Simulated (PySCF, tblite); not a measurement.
# C6H11N: geometry, infrared bands and NMR shifts

Aim: predict the infrared bands and NMR shifts of C6H11N (`CC#CCCNC`).

Programs: tblite 0.8.0 and PySCF 2.14.0, with density-fitted response routines of our own. Each step states its level of theory. These are calculated values for one molecule in the gas phase, unless marked as measured. Atoms are numbered from 0 throughout.

## Step 1: The starting structure

18 atoms, charge 0, multiplicity 1; geometry from: force field or distance geometry start.

Bonds of the start (Å): C0–C1 1.48, C1–C2 1.19, C2–C3 1.50, C3–C4 1.51, C4–N5 1.46, N5–C6 1.43, C0–H7 1.12, C0–H8 1.09, C0–H9 1.11, C3–H10 1.13, C3–H11 1.09, C4–H12 1.12, C4–H13 1.13, N5–H14 1.07, C6–H15 1.13, C6–H16 1.12, C6–H17 1.09.

## Step 2: Optimising the geometry with GFN2-xTB

Job settings and geometry (Å):

```
{"job": {"kind": "relax", "xc": "GFN2-xTB", "basis": "xTB"}, "charge": 0, "multiplicity": 1}
C      3.835700    -0.500200     0.234900
C      2.405500    -0.185200     0.000600
C      1.256800     0.075900    -0.182800
C     -0.176000     0.425800    -0.453200
C     -0.847300     0.377000     0.896600
N     -2.262200     0.697300     0.782100
C     -2.962800    -0.333700     0.089500
H      4.232900     0.373700     0.804600
H      3.959800    -1.471400     0.719900
H      4.401300    -0.519300    -0.718300
H     -0.587500    -0.351900    -1.156400
H     -0.290200     1.420600    -0.883700
H     -0.323200     1.011600     1.655900
H     -0.809800    -0.701600     1.216000
H     -2.311600     1.601700     0.220200
H     -2.863700    -1.349400     0.574000
H     -4.058900    -0.137200     0.011300
H     -2.607600    -0.427400    -0.940900
```

Started as:

```bash
$ OMP_NUM_THREADS=1 python probes_run.py task.json out
```

This one command runs all jobs of the session in turn.

The log of the run:

```text
step      E/eV     max force
  0    -579.26750    2.192
  1    -579.39688    4.669
  2    -579.50484    2.227
  3    -579.59081    0.617
  4    -579.63559    0.411
  5    -579.66597    0.373
  6    -579.68146    0.242
  7    -579.69595    0.217
  8    -579.70383    0.226
  9    -579.70936    0.180
 10    -579.71450    0.160
 11    -579.72041    0.180
 12    -579.72590    0.173
 13    -579.73019    0.126
 14    -579.73342    0.117
 15    -579.73640    0.122
 16    -579.73922    0.121
 17    -579.74121    0.096
 18    -579.74235    0.071
 19    -579.74307    0.058
 20    -579.74365    0.056
 21    -579.74410    0.049
 22    -579.74437    0.042
 23    -579.74451    0.032
 24    -579.74462    0.027
 25    -579.74474    0.027
 26    -579.74487    0.027
 27    -579.74499    0.031
 28    -579.74508    0.030
 29    -579.74517    0.028
 30    -579.74529    0.028
 31    -579.74545    0.030
 32    -579.74559    0.026
 33    -579.74568    0.020
 34    -579.74574    0.019
 35    -579.74579    0.019
 36    -579.74583    0.016
 37    -579.74587    0.014
 38    -579.74591    0.018
 39    -579.74596    0.021
 40    -579.74602    0.018
 41    -579.74606    0.019
 42    -579.74609    0.016
 43    -579.74611    0.012
 44    -579.74613    0.012
 45    -579.74615    0.009
```

The steps of the relaxation: (not every step is listed)

| step | energy from step 0 (eV) | largest force (eV/Å) |
| --- | --- | --- |
| 0 | 0.0000 | 2.1918 |
| 1 | -0.1294 | 4.6693 |
| 2 | -0.2373 | 2.2272 |
| 3 | -0.3233 | 0.6166 |
| 4 | -0.3681 | 0.4106 |
| 5 | -0.3985 | 0.3735 |
| 6 | -0.4140 | 0.2417 |
| 7 | -0.4284 | 0.2169 |
| 8 | -0.4363 | 0.2260 |
| 11 | -0.4529 | 0.1796 |
| 14 | -0.4659 | 0.1173 |
| 17 | -0.4737 | 0.0961 |
| 20 | -0.4761 | 0.0559 |
| 23 | -0.4770 | 0.0316 |
| 26 | -0.4774 | 0.0266 |
| 29 | -0.4777 | 0.0282 |
| 32 | -0.4781 | 0.0260 |
| 35 | -0.4783 | 0.0188 |
| 38 | -0.4784 | 0.0181 |
| 40 | -0.4785 | 0.0181 |
| 41 | -0.4786 | 0.0187 |
| 42 | -0.4786 | 0.0164 |
| 43 | -0.4786 | 0.0117 |
| 44 | -0.4786 | 0.0122 |
| 45 | -0.4786 | 0.0091 |

Close pairs (by a distance rule), those that changed most:

| bond | before (Å) | after (Å) | change (Å) |
| --- | --- | --- | --- |
| C2–C3 | 1.499 | 1.449 | -0.050 |
| N5–H14 | 1.066 | 1.016 | -0.050 |
| C6–H15 | 1.130 | 1.090 | -0.040 |
| C3–C4 | 1.508 | 1.544 | +0.036 |
| C0–C1 | 1.483 | 1.448 | -0.035 |
| C3–H10 | 1.126 | 1.094 | -0.032 |
| C4–H13 | 1.126 | 1.094 | -0.032 |
| C6–H16 | 1.116 | 1.089 | -0.027 |

The final coordinates are the input of the step that follows.

## Step 3: Infrared spectrum with GFN2-xTB

Job settings and geometry (Å):

```
{"job": {"kind": "ir", "xc": "GFN2-xTB", "basis": "xTB"}, "charge": 0, "multiplicity": 1}
C      3.874010    -0.467580     0.221805
C      2.480087    -0.154593    -0.014133
C      1.328993     0.101506    -0.228230
C     -0.071679     0.397165    -0.452655
C     -0.867683     0.336682     0.869003
N     -2.278197     0.637807     0.758297
C     -3.065257    -0.351983     0.053601
H      4.333410     0.304433     0.839158
H      3.958451    -1.425965     0.734300
H      4.409287    -0.526507    -0.726112
H     -0.476431    -0.328153    -1.164976
H     -0.166732     1.398156    -0.887929
H     -0.433030     1.052070     1.573794
H     -0.771767    -0.662954     1.302218
H     -2.405911     1.551576     0.333105
H     -2.938100    -1.313397     0.551583
H     -4.114972    -0.067754     0.114775
H     -2.803238    -0.474192    -1.007396
```

The log of the run:

```text
mode    cm-1     km/mol
  1      28.4      0.07
  2      42.2      0.27
  3      92.6      1.05
  4     120.3      0.90
  5     207.9      0.30
  6     222.5      3.10
  7     264.8      2.03
  8     301.0      0.24
  9     329.8      5.72
 10     393.6      3.32
 11     468.6      1.89
 12     764.1     58.81
 13     806.2     29.27
 14     819.4     47.13
 15     976.7      3.67
 16     996.9      6.01
 17    1013.4     19.36
 18    1029.4      7.74
 19    1032.4     19.85
 20    1103.6     17.32
 21    1124.1     10.20
 22    1174.9     40.39
 23    1209.7     17.87
 24    1221.3      2.18
 25    1268.9      4.81
 26    1281.6      2.41
 27    1338.3     21.37
 28    1392.4      2.00
 29    1405.7     17.59
 30    1421.0     11.17
 31    1455.9      0.56
 32    1460.7      4.31
 33    1461.0      4.38
 34    1478.2      1.11
 35    1492.8      6.99
 36    1501.1      1.30
 37    2420.0      0.16
 38    2863.5     87.63
 39    2926.4     28.00
 40    2947.1     14.45
 41    2956.3     79.63
 42    2966.4     53.18
 43    2997.1     30.88
 44    2998.2     29.58
 45    3006.0     35.32
 46    3006.4     40.50
 47    3014.8     45.64
 48    3356.0     17.26
```

Which atoms move in the most intense modes:

| cm⁻¹ | km/mol | atoms |
| --- | --- | --- |
| 764 | 58.8 | H14 35 %, H13 12 %, H12 11 %, H10 11 % |
| 819 | 47.1 | C3 25 %, C0 20 %, H14 14 % |
| 1175 | 40.4 | N5 38 %, C4 19 %, C6 16 %, H14 14 % |
| 2864 | 87.6 | H17 92 % |
| 2956 | 79.6 | H10 39 %, H12 38 %, H13 14 % |
| 2966 | 53.2 | H13 76 %, H12 15 % |
| 3006 | 40.5 | H7 35 %, H8 34 %, H9 25 % |
| 3015 | 45.6 | H16 92 % |

## Step 4: Shielding tensors: PBE0/pcSseg-1

The job, as its differences from that of step 3:

```diff
@@ -1,2 +1,2 @@
-{"job": {"kind": "ir", "xc": "GFN2-xTB", "basis": "xTB"}, "charge": 0, "multiplicity": 1}
+{"job": {"kind": "nmr", "xc": "PBE0", "basis": "pcSseg-1"}, "charge": 0, "multiplicity": 1}
 C      3.874010    -0.467580     0.221805
```

Level: GIAO PBE0/pcSseg-1 NMR shielding, non-relativistic, gas phase.

The log of the run:

```text
coarse grid: 14400 points
cycle   1  E = -289.4554825444  dE =  7.507e-01  |g| = 4.318e-01  |ddm| = 4.106e+00
cycle   2  E = -289.4641949841  dE = -8.712e-03  |g| = 4.049e-01  |ddm| = 1.208e+00
cycle   3  E = -289.5052012278  dE = -4.101e-02  |g| = 5.817e-02  |ddm| = 5.563e-01
cycle   4  E = -289.5057402551  dE = -5.390e-04  |g| = 2.551e-02  |ddm| = 6.550e-02
cycle   5  E = -289.5058802877  dE = -1.400e-04  |g| = 4.696e-03  |ddm| = 3.128e-02
cycle   6  E = -289.5058832907  dE = -3.003e-06  |g| = 2.946e-03  |ddm| = 6.583e-03
final grid: 137336 points
cycle   7  E = -289.5475696634  dE = -3.049e-05  |g| = 1.068e-02  |ddm| = 6.248e-02
cycle   8  E = -289.5475295295  dE =  4.013e-05  |g| = 1.681e-02  |ddm| = 2.308e-02
cycle   9  E = -289.5475944195  dE = -6.489e-05  |g| = 3.726e-03  |ddm| = 1.423e-02
cycle  10  E = -289.5475978642  dE = -3.445e-06  |g| = 2.778e-04  |ddm| = 3.053e-03
cycle  11  E = -289.5475978796  dE = -1.534e-08  |g| = 1.206e-04  |ddm| = 4.220e-04
cycle  12  E = -289.5475978828  dE = -3.219e-09  |g| = 2.777e-05  |ddm| = 1.572e-04
cycle  13  E = -289.5475978829  dE = -1.470e-10  |g| = 7.238e-06  |ddm| = 3.202e-05
converged SCF energy = -289.5475978829

GIAO shielding tensors (ppm)
atom      isotropic    diamagn.    paramagn.     s11        s22        s33       span
  0 C      182.155     253.452     -71.297    174.793    175.026    196.646     21.853
  1 C      103.960     268.236    -164.276     20.902     21.709    269.269    248.367
  2 C      103.545     261.112    -157.568     14.823     18.934    276.877    262.054
  3 C      166.336     256.374     -90.037    142.270    174.454    182.286     40.016
  4 C      130.459     247.820    -117.361    102.831    123.813    164.734     61.903
  5 N      221.785     319.491     -97.706    184.987    204.761    275.606     90.619
  6 C      149.640     245.072     -95.431    129.448    134.891    184.583     55.135
  7 H       29.778      28.413       1.365     24.557     28.131     36.646     12.089
  8 H       29.772      29.747       0.024     24.505     28.233     36.577     12.071
  9 H       29.767      27.743       2.024     24.535     27.975     36.790     12.254
 10 H       28.773      33.064      -4.291     23.034     30.042     33.244     10.209
 11 H       30.065      32.139      -2.074     24.685     30.268     35.241     10.556
 12 H       28.409      31.979      -3.571     22.729     29.614     32.883     10.154
 13 H       29.128      32.993      -3.865     24.538     30.372     32.475      7.937
 14 H       32.086      33.095      -1.009     23.484     32.059     40.716     17.232
 15 H       29.609      29.157       0.451     26.126     27.247     35.453      9.327
 16 H       28.904      26.804       2.100     24.455     26.638     35.619     11.164
 17 H       28.957      30.117      -1.160     23.901     28.128     34.843     10.942
```

It took 74 s on 1 thread of Intel Xeon at 2.50GHz, shared host; peak memory 0.77 GiB.

Shifts follow as δ = σ(reference) − σ, with reference shieldings (ppm) from runs at the same level and on the same kind of geometry: ¹H TMS 31.72, ¹³C TMS 186.9, ¹⁵N NH3 267.7. The references are single molecules in the gas phase, so shifts against H2O, NH3 or PH3 are not on the usual liquid scales. Atoms listed in one row are averaged.

| atoms | environment | σ (ppm) | δ (ppm) | δ scaled to CDCl3 |
| --- | --- | --- | --- | --- |
| C2 | alkyne carbon | 103.5 | 83.4 | 79.5 |
| C1 | alkyne carbon | 104.0 | 83.0 | 79.1 |
| C4 | sp3 CH2 bonded to N | 130.5 | 56.5 | 53.2 |
| C6 | methyl carbon bonded to N | 149.6 | 37.3 | 34.5 |
| C3 | propargylic sp3 CH2 | 166.3 | 20.6 | 18.2 |
| C0 | propargylic methyl carbon | 182.2 | 4.8 | 2.7 |
| H12, H13 | hydrogen on an sp3 CH2 bonded to N | 28.77 | 2.95 | 2.89 |
| H15, H16, H17 | hydrogen on a methyl carbon bonded to N | 29.16 | 2.56 | 2.52 |
| H10, H11 | hydrogen on a propargylic sp3 CH2 | 29.42 | 2.30 | 2.27 |
| H7, H8, H9 | hydrogen on a propargylic methyl carbon | 29.77 | 1.94 | 1.94 |
| H14 | hydrogen on an amine nitrogen | 32.09 | -0.37 | – |
| N5 | amine nitrogen | 221.8 | 45.9 | – |

The scaled column applies a straight-line fit of computed shieldings to shifts measured in CDCl3 (root-mean-square error 0.16 ppm for H, 1.9 ppm for C).

The run also stored atomic charges by several schemes (e):

| atoms | Mulliken | IAO | Hirshfeld | ESP fit |
| --- | --- | --- | --- | --- |
| C0 | -0.19 | -0.43 | -0.10 | -0.55 |
| C1 | -0.29 | -0.07 | -0.07 | 0.19 |
| C2 | -0.07 | -0.08 | -0.07 | -0.50 |
| C3 | -0.22 | -0.29 | -0.07 | 0.23 |
| C4 | -0.04 | -0.14 | -0.02 | 0.04 |
| N5 | -0.50 | -0.41 | -0.17 | -0.70 |
| C6 | -0.13 | -0.31 | -0.07 | -0.11 |

Mayer bond orders: C0–C1 1.22, C1–C2 2.56, C2–C3 1.17, C3–C4 1.02, C4–N5 1.01, N5–C6 0.99.

## Step 5: Outcome

| quantity | value |
| --- | --- |
| strongest single infrared mode (GFN2-xTB) | 2864 cm⁻¹, 88 km/mol |
| zero-point energy (GFN2-xTB) | 97.4 kcal/mol |
| ¹³C shifts against TMS (PBE0/pcSseg-1) | 83.4, 83.0, 56.5, 37.3, 20.6, 4.8 ppm |
| ¹H shifts against TMS (PBE0/pcSseg-1) | 2.95, 2.56, 2.30, 1.94, -0.37 ppm |
| ¹⁵N shifts against NH3 (PBE0/pcSseg-1) | 45.9 ppm |

What this shows: Relaxing lowered the energy by 0.479 eV in 45 steps; the bonded pair that moved most is C2–C3 (with another pair as far), from 1.499 to 1.449 Å. No mode is imaginary among the 48: a minimum at this level. The strongest single mode, at 2864 cm⁻¹, moves mainly H17. GFN2-xTB is a fitted tight-binding method: band positions and strengths are rough. Its intensities can rank the bands wrongly. H12, H13 (mean) (hydrogen on an sp3 CH2 bonded to N) lies farthest downfield among hydrogen, at 2.95 ppm; its carbon carries N, hence the downfield position. At PBE0/pcSseg-1: The widest tensor belongs to C2: span 262 ppm, with a paramagnetic part of -158 ppm.
